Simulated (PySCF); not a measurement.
**quartet CaI at 6 levels**

Aim: a comparison of 6 runs (U-revPBE/def2-TZVPP, U-wB97M-V/def2-TZVPP, U-wB97X/def2-TZVPP, UCAM-B3LYP/def2-TZVPP, UM06-2X/def2-TZVPP, UPBE0/def2-TZVPP) of quartet CaI. Input form: a Python script.

The results are computed with PySCF 2.14.0.

7 further runs of the same task are left out: 7 set aside as unsound or not needed.

## 1. The structure to begin with

The species is CaI (2 atoms), meant as a quartet with charge 0. As SMILES of the parent species, `[Ca][I]`. Geometry: relaxed at PBE0-D4/def2-TZVP. That shape belongs to the parent species and isn't relaxed for this state.

Bond lengths: Ca1–I2 2.825 Å.

## 2. The energy at U-revPBE/def2-TZVPP (core potential) (run 1)

Input file job.py:

```python
from pyscf import gto, dft

mol = gto.M(
    atom='''
Ca   0.000000   0.000000   0.051180
I    0.000000   0.000000   2.876020
''',
    basis='def2-tzvpp',
    charge=0,
    ecp={'I': 'def2-svp'},
    spin=3,
    verbose=3,
    max_memory=1860,
)

mf = dft.UKS(mol)
mf.xc = 'revpbe'
mf.conv_tol = 1e-10
mf.grids.level = 5
mf.kernel()
if not mf.converged:
    mf = mf.newton().run(mf.mo_coeff, mf.mo_occ)

e_tot = mf.e_tot
print(f'total energy: {e_tot:.8f} hartree')
```

On the command line:

```console
OMP_NUM_THREADS=1 python job.py
```

Output:

```text
WARN: HOMO -0.480084877461173 >= LUMO -1.07881142949111

WARN: HOMO -0.103643068675875 >= LUMO -0.105987031529486

WARN: HOMO -0.0205608871299948 >= LUMO -0.313029985725193

WARN: HOMO -0.0897395230206335 >= LUMO -0.225231808785827

WARN: HOMO -0.0381125014092867 >= LUMO -0.191480770308842

WARN: HOMO -0.0617227819289743 >= LUMO -0.30323891946072

WARN: HOMO -0.0673625974640454 >= LUMO -0.285376799100939

WARN: HOMO -0.0668530440885546 >= LUMO -0.267577697343432

WARN: HOMO -0.0705809900584621 >= LUMO -0.273935454377833

WARN: HOMO -0.0689314134062398 >= LUMO -0.272091344269224

WARN: HOMO -0.0686207720632505 >= LUMO -0.271539868044393

WARN: HOMO -0.0686539535960779 >= LUMO -0.271528461962427

WARN: HOMO -0.0686811590947851 >= LUMO -0.271557915800229

WARN: HOMO -0.0686706182847559 >= LUMO -0.271552703213512

WARN: HOMO -0.0686626946427663 >= LUMO -0.271540823699199

WARN: HOMO -0.068662672828647 >= LUMO -0.271537814226042

WARN: HOMO -0.0686616597022511 >= LUMO -0.271535272659921

WARN: HOMO -0.0686615327405112 >= LUMO -0.271535369024226

WARN: HOMO -0.0686613622118636 >= LUMO -0.271534753331658

WARN: HOMO -0.0686613741276969 >= LUMO -0.271534934902341

WARN: HOMO -0.0686616539889038 >= LUMO -0.271535198915477

WARN: HOMO -0.0686615694531572 >= LUMO -0.271535101006944

WARN: HOMO -0.0686612546943632 >= LUMO -0.271534829471008

converged SCF energy = -975.102151754498  <S^2> = 3.7531738  2S+1 = 4.0015866
total energy: -975.10215175 hartree
```

It took 14 s on 1 thread of Intel Xeon Platinum 8488C (Sapphire Rapids), shared host; peak memory 0.41 GiB.

## 3. A single-point energy at U-wB97M-V/def2-TZVPP (core potential) (run 2)

Input file job.py:

```python
from pyscf import gto, dft

molecule = gto.M(
    atom='Ca -0.000000 -0.000000 0.051180; I 0.000000 0.000000 2.876020',
    max_memory=1860,
    ecp={'I': 'def2-svp'},
    basis='def2-tzvpp',
    charge=0,
    spin=3,
    verbose=3,
)

ks = dft.UKS(molecule)
ks.xc = 'wb97m-v'
ks.nlcgrids.level = 1
ks.grids.level = 5
ks.conv_tol = 1e-10
ks.kernel()
if not ks.converged:
    ks = ks.newton().run(ks.mo_coeff, ks.mo_occ)

etot = ks.e_tot
print('E = %.10f Eh' % etot)
```

On the command line:

```console
OMP_NUM_THREADS=1 python job.py
```

Output:

```text
WARN: HOMO -0.357222291705742 >= LUMO -1.13220512742852

WARN: HOMO -0.0141875664062184 >= LUMO -0.0190568676119715

WARN: HOMO -0.0871771291222002 >= LUMO -0.260285457561352

WARN: HOMO -0.124439034130439 >= LUMO -0.127386763511581

WARN: HOMO -0.129810047659057 >= LUMO -0.148392075589896

WARN: HOMO -0.130876770697873 >= LUMO -0.154183186109904

WARN: HOMO -0.130804474131774 >= LUMO -0.154883282843244

WARN: HOMO -0.130321309794099 >= LUMO -0.155288813358908

WARN: HOMO -0.130202523293808 >= LUMO -0.156832777719771

WARN: HOMO -0.12986038540269 >= LUMO -0.157945355516674

WARN: HOMO -0.129429681094655 >= LUMO -0.15875633795892

WARN: HOMO -0.128928906324837 >= LUMO -0.159092807369191

WARN: HOMO -0.129101636305444 >= LUMO -0.159126222980902

WARN: HOMO -0.129087758006696 >= LUMO -0.159085941450996

WARN: HOMO -0.129209127506457 >= LUMO -0.158865174935229

WARN: HOMO -0.129244370173381 >= LUMO -0.158742934237679

WARN: HOMO -0.129222472203531 >= LUMO -0.158674962162223

WARN: HOMO -0.129257152715625 >= LUMO -0.15865387859607

WARN: HOMO -0.129266846330449 >= LUMO -0.158643335221228

WARN: HOMO -0.129266323962494 >= LUMO -0.158640704767919

WARN: HOMO -0.129265920110277 >= LUMO -0.158642108791824

WARN: HOMO -0.129265644646015 >= LUMO -0.158643202837894

WARN: HOMO -0.129265007614586 >= LUMO -0.15864521254413

WARN: HOMO -0.129264413471832 >= LUMO -0.158647017718806

WARN: HOMO -0.129264249126423 >= LUMO -0.158647424223858

WARN: HOMO -0.129264230851528 >= LUMO -0.158647386761885

converged SCF energy = -975.107684157762  <S^2> = 3.7527723  2S+1 = 4.0013859
E = -975.1076841578 Eh
```

It took 71 s on 1 thread of Intel Xeon Platinum 8488C (Sapphire Rapids), shared host; peak memory 0.45 GiB.

Runs 3 to 5 aren't shown in full; the table further down has their settings and results.

## 4. A single-point energy at UPBE0/def2-TZVPP (core potential) (run 6)

Input file input.py:

```python
from pyscf import gto, dft

mol = gto.M(
    atom=[
    ('Ca', (-0.000000, -0.000000, 0.051180)),
    ('I', (0.000000, 0.000000, 2.876020)),
],
    ecp={'I': 'def2-svp'},
    charge=0,
    spin=3,
    basis='def2-tzvpp',
    verbose=3,
    max_memory=1860,
)

mf = dft.UKS(mol, xc='pbe0')
mf.conv_tol = 1e-10
mf.grids.level = 5
mf.kernel()
if not mf.converged:
    mf = mf.newton().run(mf.mo_coeff, mf.mo_occ)

etot = mf.e_tot
print('Final energy', etot)
```

On the command line:

```console
OMP_NUM_THREADS=1 python input.py
```

Output:

```text
WARN: HOMO -0.44211468587024 >= LUMO -1.0982957645951

WARN: HOMO -0.0540124967878566 >= LUMO -0.0556750848193902

WARN: HOMO -0.0907591850974314 >= LUMO -0.487693071162245

WARN: HOMO -0.0839684788698781 >= LUMO -0.208007172809

WARN: HOMO -0.0342412313067308 >= LUMO -0.167589351049471

WARN: HOMO -0.0574555533725657 >= LUMO -0.220235780127221

WARN: HOMO -0.0754078904365698 >= LUMO -0.23699117637249

WARN: HOMO -0.0835361127661431 >= LUMO -0.23520228819443

WARN: HOMO -0.0919337415415648 >= LUMO -0.239169713396329

WARN: HOMO -0.0926742277556866 >= LUMO -0.241781661175611

WARN: HOMO -0.0924708512503259 >= LUMO -0.243931346462815

WARN: HOMO -0.0930861519970708 >= LUMO -0.246116002609358

WARN: HOMO -0.0932993276124335 >= LUMO -0.247345055237352

WARN: HOMO -0.0932229862888222 >= LUMO -0.247683166837513

WARN: HOMO -0.093656041763296 >= LUMO -0.248049110789667

WARN: HOMO -0.0931842915195533 >= LUMO -0.247617645251666

WARN: HOMO -0.0933157298132689 >= LUMO -0.247516446827495

WARN: HOMO -0.0932804374754731 >= LUMO -0.247380105514353

WARN: HOMO -0.0933583465485497 >= LUMO -0.247329967448483

WARN: HOMO -0.093344050828065 >= LUMO -0.247306720127952

WARN: HOMO -0.0933297024351298 >= LUMO -0.247295467768544

WARN: HOMO -0.0933286572453272 >= LUMO -0.247274947314737

WARN: HOMO -0.0933261135540265 >= LUMO -0.247268291100726

WARN: HOMO -0.0933269179312648 >= LUMO -0.247271042504296

WARN: HOMO -0.0933271170028873 >= LUMO -0.247271668066909

WARN: HOMO -0.0933271500863123 >= LUMO -0.247272008223746

converged SCF energy = -975.001287484283  <S^2> = 3.7537473  2S+1 = 4.0018732
Final energy -975.0012874842828
```

It took 17 s on 1 thread of Intel Xeon Platinum 8488C (Sapphire Rapids), shared host; peak memory 0.41 GiB.

## 5. The series

```
run                                   level  nlc grid  energy (Eh)  dipole moment (D)  HOMO energy (eV)   ⟨S²⟩  wall time
  1    U-revPBE/def2-TZVPP (core potential)         –  -975.102152               1.33             -1.87  3.753       14 s
  2   U-wB97M-V/def2-TZVPP (core potential)         1  -975.107684               1.61             -3.52  3.753       71 s
  3     U-wB97X/def2-TZVPP (core potential)         –  -975.201895               3.34             -3.99  3.753       35 s
  4  UCAM-B3LYP/def2-TZVPP (core potential)         –  -975.192607               2.84             -3.22  3.753       36 s
  5     UM06-2X/def2-TZVPP (core potential)         –  -975.089709               2.46             -2.78  3.756       30 s
  6       UPBE0/def2-TZVPP (core potential)         –  -975.001287               2.26             -2.54  3.754       17 s
```

## 6. Results

```
                                 quantity          value
                      run 6: total energy  -975.00129 Eh
                     run 6: dipole moment         2.26 D
run 6: HOMO energy (highest over α and β)       -2.54 eV
                              run 6: ⟨S²⟩          3.754
```

In words: The dipole moment (its size) runs from 1.33 D (U-revPBE/def2-TZVPP) to 3.34 D (U-wB97X/def2-TZVPP). Totals of different functionals can't be ranked against each other. All runs together took 3.4 min, the longest 71 s.
